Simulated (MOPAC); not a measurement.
# A workflow on C2H9NSSi (SMILES CC[SiH](N)S), part 2 of 4

MOPAC 23.2.5. The steps go on from the part before.

## (4) The charge distribution at PM6-D3H4 (COSMO dmso) (run 3)

File input.mop:

```
1scf super density eps=46.8 charge=0 enpart pm6-d3h4 aux(precision=6) threads=1
job C2H9NSSi
CC[SiH](N)S
C 0.000000 1 0.000000 1 0.000000 1
C 1.525480 1 0.000000 1 0.000000 1
Si 2.452400 1 1.606325 1 0.000000 1
N 2.326315 1 2.456982 1 1.458225 1
S 1.754479 1 2.766727 1 -1.706709 1
H -0.372738 1 -1.047771 1 0.094928 1
H -0.393379 1 0.590670 1 0.860488 1
H -0.399903 1 0.430892 1 -0.945330 1
H 1.909594 1 -0.559522 1 -0.903226 1
H 1.903376 1 -0.535507 1 0.922449 1
H 3.870106 1 1.361187 1 -0.230370 1
H 3.069034 1 3.090897 1 1.792358 1
H 1.529827 1 2.420251 1 2.103375 1
H 2.694577 1 3.759149 1 -1.665457 1
```

On the command line:

```console
$ mopac input.mop
```

input.out:

```text
MOPAC v23.2.5
PM6-D3H4 CALCULATION RESULTS

 *  PM6-D3H4   - CORRECT DISPERSION AND HYDROGEN BOND TERMS USING THE D3H4 METHOD
 *
 *
 *
 *                 CHARGE ON SYSTEM = 0
 *
 *
 *
 *  EPS=46.8   - USE COSMO IMPLICIT SOLVATION MODEL
 *  1SCF       - DO 1 SCF AND THEN STOP
 *  THREADS=1  - MULTI-THREADING NOT USED
 *  AUX        - OUTPUT AUXILIARY INFORMATION
 *  ENPART     - ENERGY TO BE PARTITIONED INTO COMPONENTS
 *  DENSITY    - FINAL DENSITY MATRIX TO BE PRINTED
 *  SUPER      - PRINT SUPERDELOCALIZABILITIES
1scf super density eps=46.8 charge=0 enpart pm6-d3h4 aux(precision=6) threads=1
 job C2H9NSSi
 CC[SiH](N)S
   ATOM   CHEMICAL          X               Y               Z
  NUMBER   SYMBOL      (ANGSTROMS)     (ANGSTROMS)     (ANGSTROMS)

     1       C          0.00000000  *   0.00000000  *   0.00000000  *
     2       C          1.52548000  *   0.00000000  *   0.00000000  *
     3      Si          2.45240000  *   1.60632500  *   0.00000000  *
     4       N          2.32631500  *   2.45698200  *   1.45822500  *
     5       S          1.75447900  *   2.76672700  *  -1.70670900  *
     6       H         -0.37273800  *  -1.04777100  *   0.09492800  *
     7       H         -0.39337900  *   0.59067000  *   0.86048800  *
     8       H         -0.39990300  *   0.43089200  *  -0.94533000  *
     9       H          1.90959400  *  -0.55952200  *  -0.90322600  *
    10       H          1.90337600  *  -0.53550700  *   0.92244900  *
    11       H          3.87010600  *   1.36118700  *  -0.23037000  *
    12       H          3.06903400  *   3.09089700  *   1.79235800  *
    13       H          1.52982700  *   2.42025100  *   2.10337500  *
    14       H          2.69457700  *   3.75914900  *  -1.66545700  *

          CARTESIAN COORDINATES

    NO.       ATOM           X           Y           Z

     1         C          0.0000      0.0000      0.0000
     2         C          1.5255      0.0000      0.0000
     3        Si          2.4524      1.6063      0.0000
     4         N          2.3263      2.4570      1.4582
     5         S          1.7545      2.7667     -1.7067
     6         H         -0.3727     -1.0478      0.0949
     7         H         -0.3934      0.5907      0.8605
     8         H         -0.3999      0.4309     -0.9453
     9         H          1.9096     -0.5595     -0.9032
    10         H          1.9034     -0.5355      0.9224
    11         H          3.8701      1.3612     -0.2304
    12         H          3.0690      3.0909      1.7924
    13         H          1.5298      2.4203      2.1034
    14         H          2.6946      3.7591     -1.6655

           Empirical Formula: C2 H9 N Si S  =    14 atoms

      MOLECULAR POINT GROUP   :   C1

      RHF CALCULATION, NO. OF DOUBLY OCCUPIED LEVELS = 16

 -------------------------------------------------------------------------------
 1scf super density eps=46.8 charge=0 enpart pm6-d3h4 aux(precision=6) threads=1
 job C2H9NSSi
 CC[SiH](N)S

     1SCF WAS SPECIFIED, SO BFGS WAS NOT USED
     SCF FIELD WAS ACHIEVED

                              PM6-D3H4 CALCULATION

          FINAL HEAT OF FORMATION =        -51.10567 KCAL/MOL =    -213.82613 KJ/MOL
          VAN DER WAALS AREA      =        146.48 SQUARE ANGSTROMS

          DIELECTRIC ENERGY       =         -0.68210 EV
          COSMO AREA              =        146.48 SQUARE ANGSTROMS
          COSMO VOLUME            =        142.69 CUBIC ANGSTROMS

          IONIZATION POTENTIAL    =          9.410471 EV
          HOMO LUMO ENERGIES (EV) =         -9.410  0.469
          NO. OF FILLED LEVELS    =         16
          MOLECULAR WEIGHT        =        107.2453         POINT GROUP:  C1

          MOLECULAR DIMENSIONS (Angstroms)

            Atom       Atom       Distance
            H    14    H     6     5.96773
            H    12    H     8     4.10879
            H    13    H    11     3.13990

          SCF CALCULATIONS        =          2

          WALL-CLOCK TIME         =      0.027 SECONDS
          COMPUTATION TIME        =      0.028 SECONDS

   ATOM   CHEMICAL          X               Y               Z
  NUMBER   SYMBOL      (ANGSTROMS)     (ANGSTROMS)     (ANGSTROMS)

     1       C          0.00000000  *   0.00000000  *   0.00000000  *
     2       C          1.52548000  *   0.00000000  *   0.00000000  *
     3      Si          2.45240000  *   1.60632500  *   0.00000000  *
     4       N          2.32631500  *   2.45698200  *   1.45822500  *
     5       S          1.75447900  *   2.76672700  *  -1.70670900  *
     6       H         -0.37273800  *  -1.04777100  *   0.09492800  *
     7       H         -0.39337900  *   0.59067000  *   0.86048800  *
     8       H         -0.39990300  *   0.43089200  *  -0.94533000  *
     9       H          1.90959400  *  -0.55952200  *  -0.90322600  *
    10       H          1.90337600  *  -0.53550700  *   0.92244900  *
    11       H          3.87010600  *   1.36118700  *  -0.23037000  *
    12       H          3.06903400  *   3.09089700  *   1.79235800  *
    13       H          1.52982700  *   2.42025100  *   2.10337500  *
    14       H          2.69457700  *   3.75914900  *  -1.66545700  *

                             CARTESIAN COORDINATES

   1    C        0.000000000     0.000000000     0.000000000
   2    C        1.525480000     0.000000000     0.000000000
   3   Si        2.452400000     1.606325000     0.000000000
   4    N        2.326315000     2.456982000     1.458225000
   5    S        1.754479000     2.766727000    -1.706709000
   6    H       -0.372738000    -1.047771000     0.094928000
   7    H       -0.393379000     0.590670000     0.860488000
   8    H       -0.399903000     0.430892000    -0.945330000
   9    H        1.909594000    -0.559522000    -0.903226000
  10    H        1.903376000    -0.535507000     0.922449000
  11    H        3.870106000     1.361187000    -0.230370000
  12    H        3.069034000     3.090897000     1.792358000
  13    H        1.529827000     2.420251000     2.103375000
  14    H        2.694577000     3.759149000    -1.665457000

           Empirical Formula: C2 H9 N Si S  =    14 atoms

      MOLECULAR POINT GROUP   :   C1

                  EIGENVALUES
 -30.53874 -29.91218 -26.75689 -21.28929 -16.90076 -16.39105 -15.07222 -14.16905
 -13.19857 -13.04082 -12.34834 -11.91071 -10.83153 -10.07056  -9.70892  -9.41047
   0.46906   0.67835   0.72273   0.92101   1.58563   1.60052   1.94097   2.14908
   2.27801   2.38874   2.74059   3.32673   3.93989   4.17377   4.67057   4.93036
   5.58555   5.82290   6.08262   6.40516   6.60529   6.65661   7.32292

           SUPERDELOCALIZABILITIES

 Mulliken electronegativity:        4.470704
 Parr & Pople absolute hardness:    4.939767
 Schuurmann MO shift alpha:        -4.470704

 Ehomo:                            -9.410471
 Elumo:                             0.469063

  a   n        Dn(r)        De(r)   q(r) - Z(r)

  C   1    -0.359373    -0.427119    -4.401420
  C   2    -0.372212    -0.500395    -4.512091
 Si   3    -2.267449    -0.414019    -3.524755
  N   4    -1.098562    -0.123305    -0.815044
  S   5    -0.800642    -1.469319   -12.290874

 Total:    -4.898238    -2.934156

  a   n        piS(r)

  C   1    -0.187420
  C   2    -0.201183
 Si   3    -0.318806
  N   4    -0.165072
  S   5    -0.180453

 Total:    -1.052934

  a   n       homo-1         homo         lumo       lumo+1

  C   1     0.168542     0.121103     0.012118     0.354978
  C   2     1.634687     1.819372     0.854612     1.391128
 Si   3    14.064241     4.529965    61.039606    76.601920
  N   4    12.166977     3.282100    18.177186    16.909803
  S   5    76.511282    92.870828    18.316358    24.572541

              NET ATOMIC CHARGES AND DIPOLE CONTRIBUTIONS

  ATOM NO.   TYPE          CHARGE      No. of ELECS.   s-Pop       p-Pop       d-Pop
    1          C          -0.401419        4.4014     1.08108     3.32033
    2          C          -0.512092        4.5121     1.08448     3.42761
    3         Si           0.475248        3.5248     1.09207     1.47020     0.96249
    4          N          -0.541379        5.5414     1.47129     4.07008
    5          S          -0.707112        6.7071     1.91266     4.68940     0.10505
    6          H           0.141117        0.8589     0.85888
    7          H           0.145125        0.8549     0.85487
    8          H           0.136467        0.8635     0.86353
    9          H           0.178875        0.8211     0.82112
   10          H           0.188526        0.8115     0.81147
   11          H           0.045618        0.9544     0.95438
   12          H           0.283844        0.7162     0.71616
   13          H           0.272216        0.7278     0.72778
   14          H           0.294964        0.7050     0.70504
 DIPOLE           X         Y         Z       TOTAL
 POINT-CHG.     3.263    -0.098     4.892     5.882
 HYBRID        -1.600     0.064    -0.250     1.621
 SUM            1.663    -0.035     4.642     4.931

                     DENSITY MATRIX IS

               S  C  1   PX  C  1   PY  C  1   PZ  C  1    S  C  2   PX  C  2
 ------------------------------------------------------------------------------
  S  C    1   1.081084
 PX  C    1  -0.053782   1.010549
 PY  C    1  -0.002623  -0.005356   1.155308
 PZ  C    1   0.000977  -0.002911   0.003384   1.154478
  S  C    2   0.192612   0.450477   0.005364  -0.001675   1.084479
 PX  C    2  -0.438794  -0.740455  -0.004402   0.001683   0.046145   1.021839
 PY  C    2  -0.005539   0.007376   0.073772  -0.001663   0.041503   0.027317
 PZ  C    2  -0.000312   0.000209   0.000983   0.070433  -0.001364   0.000262
  S Si    3   0.003640  -0.005642  -0.009194   0.000790   0.239501   0.172029
 PX Si    3  -0.056046  -0.041499  -0.029624  -0.002217  -0.237128  -0.040734
 PY Si    3  -0.007006   0.026831   0.005744   0.000652  -0.349277  -0.221925
 PZ Si    3  -0.000494  -0.001970   0.002633   0.012475   0.003343   0.001700
 X2 Si    3   0.056533   0.103057   0.032294   0.001953  -0.118669  -0.193519
 XZ Si    3  -0.004941  -0.007013  -0.003222  -0.005175   0.005817   0.008698
 Z2 Si    3  -0.003595  -0.004637  -0.002425  -0.001101  -0.105727  -0.060895
 YZ Si    3   0.004165   0.006208   0.003517   0.004256   0.001681  -0.005789
 XY Si    3   0.005428   0.033480  -0.008225  -0.000879   0.158351   0.049951
  S  N    4  -0.001636   0.006193  -0.001627  -0.008718  -0.018864  -0.014554
 PX  N    4   0.011539   0.002846   0.006460   0.003809   0.008456  -0.003153
 PY  N    4   0.001314  -0.001875  -0.000410   0.004874   0.044899   0.027215
 PZ  N    4  -0.003827  -0.009329  -0.001660   0.000115   0.014610   0.011471
  S  S    5  -0.007084  -0.001122  -0.002386   0.005404  -0.008605  -0.002115
 PX  S    5   0.007372   0.005255   0.002032   0.003499  -0.007655  -0.010383
 PY  S    5   0.003184  -0.003339  -0.003133  -0.002769   0.033497   0.022845
 PZ  S    5  -0.005946   0.005658  -0.000055   0.002068  -0.035731  -0.022208
 X2  S    5   0.000435   0.000501   0.000851  -0.000232  -0.005341  -0.003711
 XZ  S    5  -0.001035  -0.001135  -0.001440   0.000068  -0.006431  -0.001569
 Z2  S    5  -0.003274  -0.000747  -0.002670   0.002906  -0.010524  -0.003798
 YZ  S    5   0.000192  -0.000088   0.000725  -0.000147   0.001102   0.000460
 XY  S    5   0.004355   0.000565   0.003804  -0.005440   0.015891   0.006399
  S  H    6   0.499993  -0.264417  -0.805077   0.072387   0.000587   0.000457
  S  H    7   0.500497  -0.281410   0.455794   0.659701  -0.004056  -0.001510
  S  H    8   0.502564  -0.284410   0.334590  -0.728063  -0.004356   0.001554
  S  H    9   0.006024   0.007290   0.006126   0.008317   0.476914   0.254361
  S  H   10   0.006769   0.011360   0.004320  -0.006549   0.474068   0.249494
  S  H   11   0.026411   0.030516   0.011875   0.001038  -0.057514  -0.043635
  S  H   12   0.006913   0.000536   0.003809   0.004215   0.034323   0.016198
  S  H   13  -0.005043  -0.006229  -0.001956   0.002975   0.001360   0.008278
  S  H   14   0.011147   0.003485   0.006734  -0.008175   0.025459   0.007910

              PY  C  2   PZ  C  2    S Si  3   PX Si  3   PY Si  3   PZ Si  3
 ------------------------------------------------------------------------------
 PY  C    2   1.258211
 PZ  C    2  -0.010691   1.147562
  S Si    3   0.430116   0.006348   1.092067
 PX Si    3  -0.348545   0.006759   0.111814   0.617600
 PY Si    3  -0.292517   0.013643  -0.049897  -0.002836   0.456308
 PZ Si    3   0.001251   0.179181  -0.032310  -0.024953  -0.019624   0.396290
 X2 Si    3  -0.079780  -0.002744   0.061055   0.279099  -0.035505  -0.027911
 XZ Si    3   0.013412  -0.071180  -0.038914  -0.058031  -0.009720  -0.009103
 Z2 Si    3  -0.174684  -0.020814  -0.077135  -0.056920   0.080997   0.122106
 YZ Si    3  -0.016399  -0.175655   0.024051   0.004896   0.061703   0.118199
 XY Si    3   0.315067  -0.007526   0.016544  -0.139173  -0.155828   0.033598
  S  N    4  -0.061608  -0.028166   0.224928  -0.057753   0.226448   0.377819
 PX  N    4   0.019300  -0.012758  -0.005077   0.209065  -0.072088   0.115648
 PY  N    4   0.026460   0.034385  -0.168452  -0.042385   0.203259  -0.384866
 PZ  N    4   0.066248  -0.013184  -0.341609   0.119625  -0.375280  -0.165101
  S  S    5  -0.027247   0.016285   0.086680  -0.093981   0.101708  -0.179776
 PX  S    5  -0.031709   0.019646   0.105837   0.063184   0.105592  -0.215447
 PY  S    5   0.047091  -0.017271  -0.187894   0.096650  -0.032381   0.304596
 PZ  S    5  -0.104435  -0.005343   0.328744  -0.210425   0.329856  -0.171278
 X2  S    5  -0.011865   0.008895  -0.002687   0.007715   0.005055  -0.011107
 XZ  S    5  -0.013712   0.004064   0.029482  -0.005627   0.025714  -0.024027
 Z2  S    5  -0.018347   0.010907   0.025128  -0.025364   0.022986  -0.018833
 YZ  S    5  -0.004673   0.000312  -0.031271   0.011579  -0.008054   0.026780
 XY  S    5   0.029315  -0.009313  -0.021458   0.008454  -0.002197   0.029228
  S  H    6   0.015739  -0.001740   0.042549  -0.021948  -0.039117  -0.002153
  S  H    7  -0.016484  -0.008271  -0.003783  -0.023823  -0.006255   0.002718
  S  H    8  -0.015710   0.011610  -0.000021  -0.019457  -0.008219  -0.001125
  S  H    9  -0.430427  -0.664721   0.004615   0.016537  -0.110318  -0.102960
  S  H   10  -0.414969   0.676921   0.017882   0.014245  -0.097489   0.106865
  S  H   11  -0.090001   0.004356   0.572494   0.635235  -0.075546  -0.110544
  S  H   12   0.052753   0.013895  -0.024303   0.095305   0.029434  -0.026879
  S  H   13   0.023021  -0.003171  -0.009193  -0.056241  -0.061280  -0.011697
  S  H   14   0.035289  -0.015962  -0.000618   0.058031   0.053050   0.015104

              X2 Si  3   XZ Si  3   Z2 Si  3   YZ Si  3   XY Si  3    S  N  4
 ------------------------------------------------------------------------------
 X2 Si    3   0.209761
 XZ Si    3  -0.030532   0.096777
 Z2 Si    3  -0.033684   0.073889   0.299025
 YZ Si    3  -0.032260  -0.052342  -0.013084   0.209484
 XY Si    3  -0.076792   0.033054  -0.010247  -0.004692   0.147440
  S  N    4  -0.070654  -0.016050   0.184153   0.199825  -0.016301   1.471295
 PX  N    4  -0.005395   0.250863   0.150168  -0.040704   0.147606   0.004522
 PY  N    4  -0.110723  -0.091232  -0.467603   0.064870  -0.019825  -0.034971
 PZ  N    4   0.179840   0.105799  -0.014477  -0.367339   0.067402  -0.053442
  S  S    5   0.007049   0.061293   0.064980  -0.058092  -0.040174   0.005482
 PX  S    5  -0.108710  -0.053126   0.184106  -0.116252   0.083282   0.001417
 PY  S    5   0.004836  -0.071057  -0.236174   0.085304   0.020885  -0.006990
 PZ  S    5  -0.075427   0.169441   0.024177  -0.293375  -0.137804  -0.074975
 X2  S    5  -0.000498  -0.005162   0.008384   0.000191  -0.000433   0.002150
 XZ  S    5  -0.006064   0.009861   0.012454  -0.026256  -0.007855  -0.006146
 Z2  S    5   0.004637   0.018668   0.004240  -0.012396  -0.022880  -0.001099
 YZ  S    5   0.003854  -0.009598  -0.019744   0.017967   0.000412   0.002898
 XY  S    5  -0.020097  -0.019023  -0.022037   0.005019   0.023608  -0.000520
  S  H    6  -0.031930   0.002893  -0.011878  -0.002309   0.020975  -0.004571
  S  H    7   0.011950  -0.002806   0.003240   0.012307  -0.017586   0.001083
  S  H    8   0.005126  -0.000860   0.000366  -0.009933  -0.014867   0.002892
  S  H    9  -0.060609   0.039392   0.017121   0.106905  -0.032955   0.031973
  S  H   10  -0.066936  -0.040780  -0.008823  -0.099489  -0.034151  -0.000811
  S  H   11   0.352156  -0.119525  -0.211772   0.005164  -0.147812  -0.061516
  S  H   12  -0.026089   0.101024  -0.081684  -0.021385   0.077251   0.461367
  S  H   13   0.073437  -0.093506  -0.032778  -0.082404  -0.055837   0.466618
  S  H   14  -0.054546  -0.054761  -0.034458  -0.021655   0.050932  -0.003077

              PX  N  4   PY  N  4   PZ  N  4    S  S  5   PX  S  5   PY  S  5
 ------------------------------------------------------------------------------
 PX  N    4   1.268218
 PY  N    4  -0.156223   1.472993
 PZ  N    4   0.095836  -0.141996   1.328873
  S  S    5   0.020132  -0.028526   0.027758   1.912657
 PX  S    5  -0.000059  -0.007758   0.023406  -0.149716   1.562065
 PY  S    5  -0.002263  -0.019027  -0.016907  -0.038182  -0.281116   1.449799
 PZ  S    5   0.040357  -0.037884   0.107821  -0.109714  -0.100143   0.144312
 X2  S    5  -0.005528   0.010605  -0.005602  -0.004917   0.052344  -0.043933
 XZ  S    5   0.006011  -0.004467   0.011069  -0.017111   0.058744  -0.024833
 Z2  S    5  -0.003816   0.012172  -0.006804   0.027394  -0.127717  -0.097493
 YZ  S    5  -0.005324   0.010302  -0.009468   0.000762  -0.046394   0.088534
 XY  S    5  -0.003734   0.000134  -0.002745  -0.035776   0.142103   0.221049
  S  H    6  -0.001196   0.005382   0.004963  -0.000160  -0.004907   0.006188
  S  H    7   0.001359  -0.002724  -0.001729   0.000232   0.002835  -0.000301
  S  H    8   0.000912   0.002411  -0.003878   0.002921  -0.006221  -0.008045
  S  H    9  -0.001128  -0.017661  -0.005804  -0.000758  -0.001829   0.005956
  S  H   10  -0.007313   0.024861  -0.022965   0.021041   0.015032  -0.018299
  S  H   11  -0.022564   0.033193   0.050012  -0.012186  -0.065466   0.056228
  S  H   12   0.571624   0.506999   0.282413   0.005585   0.001823  -0.015631
  S  H   13  -0.626792  -0.012342   0.525264   0.001965   0.013008  -0.004393
  S  H   14  -0.004595  -0.006416  -0.002988   0.230098   0.615625   0.641703

              PZ  S  5   X2  S  5   XZ  S  5   Z2  S  5   YZ  S  5   XY  S  5
 ------------------------------------------------------------------------------
 PZ  S    5   1.677539
 X2  S    5  -0.033466   0.003329
 XZ  S    5   0.103267   0.000629   0.009537
 Z2  S    5   0.094339  -0.002594   0.002759   0.027079
 YZ  S    5  -0.039524  -0.002511  -0.005798  -0.005809   0.007680
 XY  S    5   0.000436  -0.001407   0.001774  -0.034001   0.010155   0.057426
  S  H    6  -0.006417  -0.001525   0.000026   0.000218  -0.000797   0.000140
  S  H    7   0.004450  -0.000004  -0.000371  -0.000337   0.000366  -0.000215
  S  H    8   0.000230   0.001016  -0.000129  -0.001120   0.000031   0.002705
  S  H    9   0.024185  -0.003927   0.000008  -0.004731   0.001376   0.002075
  S  H   10   0.016687   0.006228   0.004409   0.008530   0.001430  -0.009321
  S  H   11  -0.086739   0.001696  -0.002297  -0.002512   0.005098  -0.013198
  S  H   12   0.036386   0.000444   0.003756   0.003203  -0.000928  -0.002726
  S  H   13   0.034041   0.000322   0.002090  -0.000333  -0.001779   0.001017
  S  H   14   0.035350   0.001072   0.014914  -0.112248   0.023806   0.187411

               S  H  6    S  H  7    S  H  8    S  H  9    S  H 10    S  H 11
 ------------------------------------------------------------------------------
  S  H    6   0.858883
  S  H    7   0.015397   0.854875
  S  H    8   0.013044   0.014215   0.863533
  S  H    9  -0.010427   0.063392  -0.010312   0.821125
  S  H   10  -0.015556  -0.004563   0.062914   0.027505   0.811474
  S  H   11  -0.011297   0.011189   0.009339   0.012312   0.009807   0.954382
  S  H   12   0.003793   0.001486   0.001461  -0.013628   0.007875   0.025578
  S  H   13   0.003628   0.006023  -0.003303   0.002568  -0.006996   0.064105
  S  H   14  -0.000631   0.001634   0.002257   0.008335  -0.013910   0.003460

               S  H 12    S  H 13    S  H 14
 ------------------------------------------
  S  H   12   0.716156
  S  H   13  -0.026216   0.727784
  S  H   14  -0.005292   0.005011   0.705036

          ATOMIC ORBITAL ELECTRON POPULATIONS

     Atom    s        px        py        pz      x^2-y^2     xz        z^2       yz        xy
    1  C   1.08108   1.01055   1.15531   1.15448
    2  C   1.08448   1.02184   1.25821   1.14756
    3 Si   1.09207   0.61760   0.45631   0.39629   0.20976   0.09678   0.29903   0.20948   0.14744
    4  N   1.47129   1.26822   1.47299   1.32887
    5  S   1.91266   1.56206   1.44980   1.67754   0.00333   0.00954   0.02708   0.00768   0.05743
    6  H   0.85888
    7  H   0.85487
    8  H   0.86353
    9  H   0.82112
   10  H   0.81147
   11  H   0.95438
   12  H   0.71616
   13  H   0.72778
   14  H   0.70504

            For more detail of energy partitioning, add keyword 'LARGE'

                    Total contribution from hydrogen bonds:         0.000 disp.:   -1.590 Tot:    -1.590 kcal/mol

***  SUMMARY OF ENERGY PARTITION  ***
 ---------------------------------------
     ONE-CENTER TERMS

 ELECTRON-NUCLEAR  (ONE-ELECTRON)        -1111.9336 EV
 ELECTRON-ELECTRON (TWO-ELECTRON)          470.0943 EV

 TOTAL OF ONE-CENTER TERMS                -641.8393 EV
 ---------------------------------------
     TWO-CENTER TERMS

 RESONANCE ENERGY                         -146.9275 EV
 EXCHANGE ENERGY                           -63.4452 EV

 EXCHANGE + RESONANCE ENERGY:             -210.3727 EV

 ELECTRON-ELECTRON REPULSION              2100.6244 EV
 ELECTRON-NUCLEAR ATTRACTION             -4276.5925 EV
 NUCLEAR-NUCLEAR REPULSION                2231.9369 EV

 TOTAL ELECTROSTATIC INTERACTION            55.9688 EV

 GRAND TOTAL OF TWO-CENTER TERMS          -154.4039 EV
 ---------------------------------------
 ETOT (EONE + ETWO)                       -796.2433 EV

 *                    *
 * JOB ENDED NORMALLY *
 *                    *

 TOTAL JOB TIME:             0.04 SECONDS

 == MOPAC DONE ==
```

Run time: 0.06 s. Hardware: 1 thread of Arm Neoverse N1, shared host.

Atomic charges (e):

```tsv
atom	program's own
C1	-0.401
C2	-0.512
Si3	+0.475
N4	-0.541
S5	-0.707
H6	+0.141
H7	+0.145
H8	+0.136
H9	+0.179
H10	+0.189
H11	+0.046
H12	+0.284
H13	+0.272
H14	+0.295
```

(Continued in part 3 of 4.)
